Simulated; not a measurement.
# As (flat honeycomb sheet): how the settings move a single-point run

How sensitive is a single-point run of As (flat honeycomb sheet) to its settings? A reference run comes first, then one run with altered input.

Computed with an electronic-structure code (reference: DFT, PBE, norm-conserving pseudopotentials, the program's default files, scalar-relativistic, unless a step's input says otherwise).

**1. The system as given**

Symmetry: P6/mmm, No. 191, hexagonal system. Conventional cell: a = 4.382 Å, b = 4.382 Å, c = 16.000 Å, α = 90.00°, β = 90.00°, γ = 120.00°. As (site symmetry -6m2) is surrounded by 3 As at 2.53 Å.

As a file:

```cif
data_structure
_symmetry_space_group_name_H-M 'P 1'
_symmetry_Int_Tables_number 1
_cell_length_a 4.3821
_cell_length_b 4.3821
_cell_length_c 16.0000
_cell_angle_alpha 90.000
_cell_angle_beta 90.000
_cell_angle_gamma 120.000
_cell_volume 266.08
loop_
_atom_site_label
_atom_site_type_symbol
_atom_site_fract_x
_atom_site_fract_y
_atom_site_fract_z
_atom_site_occupancy
As1 As 0.33333 0.66667 0.50000 1
As2 As 0.66667 0.33333 0.50000 1
```

**2. Reference**

Input file input.yaml:

```yaml
crystal:
  lattice:
    - [4.3820582403, 0.0, 0.0]
    - [-2.1910291202, 3.7949737569, 0.0]
    - [0.0, 0.0, 16.0]
  atoms:
    - { symbol: As, position: [0.3333333333, 0.6666666667, 0.5] }
    - { symbol: As, position: [0.6666666667, 0.3333333333, 0.5] }
kpoints:
  mp_grid: { grid: [9, 9, 1] }
scf:
  occupations: { method: fermi_dirac, width: 0.02 }
hamiltonian:
  xc: pbe
  pseudopotentials: { kind: nc }
output:
  forces: true
  stress: true
  eigenvalues: true
efield:
  axis: 3
  amplitude: 0
  dipole_correction: true
```

Started as:

```
$ dft run input.yaml --threads 2 --pin off --max-ram 4096MiB --backend cpu --events-out ev --progress --plain --runs-dir out
```

The main lines of its log:

```text
[...]
Basis set: ecut = 1142.878222 eV, 23285 PW (Γ), exchange–correlation on 100×100×360 points (8 copies of the dense FFT grid, shifted against one another)
[...]
k-points: 12 of 81
[...]
SCF iter   1: F=—  HF=-5771.325683 eV  |F-HF|=—  |Δ(HF+E_count)|=         —  Δρ=7.14e-3  dr2=1.43e-1  ethr=4.67e-4  p=0.000 e·Å  D=4.91e-16 V/Å  ΔV_dip=-0.00 eV  dr2_dipole=4.66e-11  V_vac-E_F(+/−)=5.34/5.34 eV  ⟨swp⟩=1.3  Hψ=1650  notcnv=0
[...]
preconditioner: auto → LDOS  [insulator: Δε(μ)=0.100 eV  Ē_g=9.009 eV  σ=0.020 eV  W_gap=0.83  n_scr=38 (ndim 8)  ℏωp=7.2 eV  f_vac=0.725  D(μ)=1.62/eV (n_scr^D=4)  ε∞_Penn≈1.6  β→1.0]
SCF iter   2: F=—  HF=-5771.292197 eV  |F-HF|=—  |Δ(HF+E_count)|=   3.35e-2  Δρ=1.61e-3  dr2=5.39e-3  ethr=4.67e-4  p=0.000 e·Å  D=4.45e-7 V/Å  ΔV_dip=-0.00 eV  dr2_dipole=1.64e-11  V_vac-E_F(+/−)=5.03/5.03 eV  ⟨swp⟩=3.1  Hψ=343  notcnv=0
[...]
SCF iter   5: F=—  HF=-5771.292774 eV  |F-HF|=—  |Δ(HF+E_count)|=   5.41e-5  Δρ=1.42e-5  dr2=6.65e-7  ethr=3.67e-8  p=0.000 e·Å  D=1.79e-7 V/Å  ΔV_dip=-0.00 eV  dr2_dipole=1.27e-13  V_vac-E_F(+/−)=4.95/4.95 eV  ⟨swp⟩=2.8  Hψ=358  notcnv=0
SCF iter   6: F=-5771.292774 eV  HF=-5771.292774 eV  |F-HF|=1.23e-8  |Δ(HF+E_count)|=   3.75e-8  Δρ=4.42e-6  dr2=2.18e-8  ethr=3.33e-10  p=0.000 e·Å  D=4.80e-8 V/Å  ΔV_dip=-0.00 eV  dr2_dipole=6.58e-15  V_vac-E_F(+/−)=4.95/4.95 eV  ⟨swp⟩=9.2  Hψ=1188  notcnv=0
[...]
SCF converged after 6 iterations
Free energy (F): -5771.292774 eV
[...]
E sigma→0 (E₀):  -5771.290652 eV
[...]
Fermi energy:    -2.433499 eV
Dipole field:    D = -0.000000 V/Å  (p = -0.000000 e·Å, saw-weighted, corrected)
[...]
  P = ⅓ Tr σ = -0.1928 GPa (-1.928 kbar)
[...]
```

Wall time 8.9 s (2 threads of Arm Neoverse V1, shared host); peak memory 0.78 GiB.

**3. Changing settings: mp_grid.grid [6, 6, 1]**

input.yaml: that of step 2 with these lines changed.

```diff
@@ -9,3 +9,3 @@
 kpoints:
-  mp_grid: { grid: [9, 9, 1] }
+  mp_grid: { grid: [6, 6, 1] }
 scf:
```

Started as:

```
$ dft run input.yaml --threads 2 --pin off --max-ram 4096MiB --backend cpu --events-out ev --progress --plain --runs-dir out
```

The log of the run:

```text
Engine: dft
Pseudopotentials: kind: nc
Pseudopotential: As, nc, valence charge 15, recommended cutoff 1142.878222 eV (normal), As.nc.paw
Functional definition: PBE
  parameter kappa = 0.804
  parameter beta = 0.06672455060314922
  exchange = pbe_x(kappa = kappa, mu = beta*pi^2/3)
  correlation = pbe_c(beta = beta)
Crystal: 2 atoms, lattice volume = 266.077 Å³
Basis set: ecut = 1142.878222 eV, 23285 PW (Γ), exchange–correlation on 100×100×360 points (8 copies of the dense FFT grid, shifted against one another)
Bands: 19, of which v1, the nominal top of the filled ones, is band 15 counted from 1 (14 counted from 0)
Symmetry: 12 space group operations
k-points: 7 of 36
Non-local potential: As, projectors of the file, l = 0: 2, l = 1: 2, l = 2: 2
Initial density: superposition of atomic densities (neutral atoms: chi_scale 0, normalization atom)
Initial wavefunctions: pseudopotential atomic-orbital guess
Functional: x = pbe(κ = 0.804, μ = 0.2195149727645171), c = pbe(β = 0.06672455060314922)
iter 1 solved again at ethr=6.88e-4 eV; its pass at ethr=3.10e-3 eV (dr2=2.06e-1 eV) is discarded
SCF iter   1: F=—  HF=-5771.274989 eV  |F-HF|=—  |Δ(HF+E_count)|=         —  Δρ=7.80e-3  dr2=2.11e-1  ethr=6.88e-4  p=0.000 e·Å  D=4.91e-16 V/Å  ΔV_dip=-0.00 eV  dr2_dipole=3.35e-12  V_vac-E_F(+/−)=5.36/5.36 eV  ⟨swp⟩=1.1  Hψ=951  notcnv=0
efield: sawtooth ramp at fractional position 0.9500 (placed from the atoms, in the widest stretch of the axis that holds none; the zero of the levels goes with the place), width 0.1000; the density the first Hamiltonian is built on has a dipole p = 0.000 e·Å; the dipole correction subtracts the counter field D = 4.91e-16 V/Å, which shifts the + side's vacuum level by -0.00 eV against the − side's; the planar-averaged density in the ramp window peaks in size at 3.1e-8 e/Å³
preconditioner: auto → Resta (q_TF=auto, 1.896 Å⁻¹)  ε∞=1.6  [insulator: Δε(μ)=0.304 eV  Ē_g=8.992 eV  σ=0.020 eV  W_gap=1.00  n_scr=38 (ndim 8)  ℏωp=7.2 eV  f_vac=0.725  D(μ)=0.02/eV (n_scr^D=0)  ε∞_Penn≈1.6  vacuum switching on, ρ_ref=5.9e-3 e/Å³]
SCF iter   2: F=—  HF=-5771.215394 eV  |F-HF|=—  |Δ(HF+E_count)|=   5.96e-2  Δρ=3.83e-3  dr2=4.83e-2  ethr=6.88e-4  p=0.000 e·Å  D=8.68e-7 V/Å  ΔV_dip=-0.00 eV  dr2_dipole=1.41e-11  V_vac-E_F(+/−)=5.02/5.02 eV  ⟨swp⟩=2.7  Hψ=169  notcnv=0
preconditioner: auto → LDOS  [insulator: Δε(μ)=0.179 eV  Ē_g=8.892 eV  σ=0.020 eV  W_gap=0.97  n_scr=38 (ndim 8)  ℏωp=7.2 eV  f_vac=0.729  D(μ)=0.37/eV (n_scr^D=2)  ε∞_Penn≈1.7  β→1.0]
SCF iter   3: F=—  HF=-5771.202997 eV  |F-HF|=—  |Δ(HF+E_count)|=   1.24e-2  Δρ=7.96e-4  dr2=2.30e-3  ethr=1.61e-4  p=-0.000 e·Å  D=-3.78e-6 V/Å  ΔV_dip=0.00 eV  dr2_dipole=4.25e-11  V_vac-E_F(+/−)=4.70/4.70 eV  ⟨swp⟩=3.1  Hψ=220  notcnv=0
SCF iter   4: F=—  HF=-5771.202477 eV  |F-HF|=—  |Δ(HF+E_count)|=   5.19e-4  Δρ=2.07e-4  dr2=1.75e-4  ethr=7.67e-6  p=-0.000 e·Å  D=-8.08e-7 V/Å  ΔV_dip=0.00 eV  dr2_dipole=4.34e-13  V_vac-E_F(+/−)=4.74/4.74 eV  ⟨swp⟩=2.1  Hψ=252  notcnv=0
SCF iter   5: F=—  HF=-5771.202436 eV  |F-HF|=—  |Δ(HF+E_count)|=   4.10e-5  Δρ=6.02e-5  dr2=1.55e-5  ethr=5.83e-7  p=-0.000 e·Å  D=-3.83e-7 V/Å  ΔV_dip=0.00 eV  dr2_dipole=4.27e-13  V_vac-E_F(+/−)=4.73/4.73 eV  ⟨swp⟩=2.0  Hψ=189  notcnv=0
SCF iter   6: F=—  HF=-5771.202398 eV  |F-HF|=—  |Δ(HF+E_count)|=   3.89e-5  Δρ=8.04e-6  dr2=1.90e-7  ethr=5.18e-8  p=-0.000 e·Å  D=-9.33e-8 V/Å  ΔV_dip=0.00 eV  dr2_dipole=6.31e-14  V_vac-E_F(+/−)=4.73/4.73 eV  ⟨swp⟩=2.0  Hψ=169  notcnv=0
SCF iter   7: F=-5771.202398 eV  HF=-5771.202398 eV  |F-HF|=4.99e-8  |Δ(HF+E_count)|=   1.17e-7  Δρ=5.56e-6  dr2=9.77e-8  ethr=3.33e-10  p=-0.000 e·Å  D=-2.55e-8 V/Å  ΔV_dip=0.00 eV  dr2_dipole=2.67e-16  V_vac-E_F(+/−)=4.73/4.73 eV  ⟨swp⟩=7.4  Hψ=678  notcnv=0
SCF 1 converged in 7 iterations: F = -5771.202398 eV  dr2 = 9.77e-8
SCF converged after 7 iterations
Free energy (F): -5771.202398 eV
Harris-Foulkes:  -5771.202398 eV  (|F-HF|=4.99e-8)
Internal energy: -5771.198319 eV  (E = F + TS)
E sigma→0 (E₀):  -5771.200358 eV
Entropy (-TS):   -0.004079 eV (-2.039 meV/atom)
Fermi energy:    -2.261472 eV
Dipole field:    D = -0.000000 V/Å  (p = -0.000000 e·Å, saw-weighted, corrected)
Work function:   Φ+ = 4.7272 eV   Φ− = 4.7272 eV
Levels:          The Fermi level and band energies are counted from a zero that moves with the ramp; work functions are not
--- Per-component energies (eV) ---
  E_band       = -835.520066
  E_kinetic    = 4143.642526
  E_local      = -15419.390984  (includes V_loc(G=0)·N_el)
  E_nonlocal   = -2266.184766
  E_hartree    = 6787.867324
  E_xc         = -1290.327678
  E_vxc        = -869.336801  (∫ρ·V_xc dr)
  E_efield     = 0.000000  (sawtooth field / dipole correction)
  E_vefield    = 0.000000  (∫n·V_field dr)
  E_ewald      = 2273.195259
  E_smearing   = -0.004079  (= −TS)
  E_closure    = 0.000000  (closes the sum)
  Σ components = -5771.202398   (vs F -5771.202398, Δ=0.00e0)
--- Forces (eV/Å), atoms counted from 1 ---
  atom   1  As     0.00000000     0.00000000     0.00000001
  atom   2  As    -0.00000000    -0.00000000     0.00000001
  max |Σ_I F_I| component: 1.65e-8 eV/Å
--- Stress (GPa, compression-positive) ---
        0.445281       0.000000       0.000000
        0.000000       0.445281      -0.000000
        0.000000       0.000000       0.000064
  P = ⅓ Tr σ = 0.2969 GPa (2.969 kbar)
--- Band table (eV; the first three rows and the last of 7) ---
  k-point 0: bands = ["-37.9609", "-37.9285", "-37.9285", "-37.9166", "-37.9166", "-37.8901", "-37.8901", "-37.8889", "-37.8600", "-37.8600", "-15.1695", "-8.2342", "-5.1599", "-5.1213", "-5.1213", "-0.3384", "-0.3384", "0.5098", "1.2968"]
  k-point 1: bands = ["-37.9601", "-37.9293", "-37.9279", "-37.9266", "-37.9256", "-37.8921", "-37.8894", "-37.8845", "-37.8537", "-37.8506", "-14.9434", "-9.3705", "-5.4237", "-4.9330", "-4.1753", "-0.3080", "-0.1087", "0.4516", "1.6198"]
  k-point 2: bands = ["-37.9581", "-37.9431", "-37.9389", "-37.9307", "-37.9219", "-37.8969", "-37.8879", "-37.8826", "-37.8420", "-37.8366", "-14.3104", "-11.0677", "-5.8920", "-4.3022", "-3.5377", "-1.3742", "0.9673", "2.2634", "2.4837"]
  k-point 6: bands = ["-37.9586", "-37.9491", "-37.9491", "-37.9329", "-37.9094", "-37.9094", "-37.8858", "-37.8636", "-37.8636", "-37.8165", "-12.9216", "-12.9216", "-6.9959", "-2.9765", "-2.9765", "-0.3155", "-0.3155", "2.8965", "3.4630"]
```

It took 5.7 s on 2 threads of Arm Neoverse V1, shared host; peak memory 0.74 GiB.

Changing the k-point mesh moves the energy by +45.2 meV/atom, and the gap on the mesh goes from 0.02 to 0.09 eV. Sampling errors of the energy have no fixed sign. A gap read on a mesh depends on which points the mesh holds, and a coarse mesh shifts the density too. Cost: 7 SCF cycles against 6, 5.7 s against 8.9 s. These settings are too coarse to quote as the system's properties.

**4. All runs together**

| run | ending | energy change | gap (eV) | force (eV/Å) | cycles | time |
| --- | --- | --- | --- | --- | --- | --- |
| reference | converged | 0 | 0.02 | 0.00 | 6 | 8.9 s |
| 1: mp_grid.grid [6, 6, 1] | converged | +45.2 meV/atom | 0.09 | 0.00 | 7 | 5.7 s |

Residual by cycle in the longest SCF loop of each run; runs are numbered as in the table. The quantity is the density residual dr2, in eV.

```
cycle  reference   run 1
    1      0.143   0.211
    2    0.00539  0.0483
    3     1.4e-4  0.0023
    4     1.1e-5  1.7e-4
    5     6.6e-7  1.6e-5
    6     2.2e-8  1.9e-7
    7          -  9.8e-8
```

What this shows: Changing the k-point mesh moves the energy by +45.2 meV/atom, and the gap on the mesh goes from 0.02 to 0.09 eV. Sampling errors of the energy have no fixed sign. A gap read on a mesh depends on which points the mesh holds, and a coarse mesh shifts the density too. Cost: 7 SCF cycles against 6, 5.7 s against 8.9 s. 
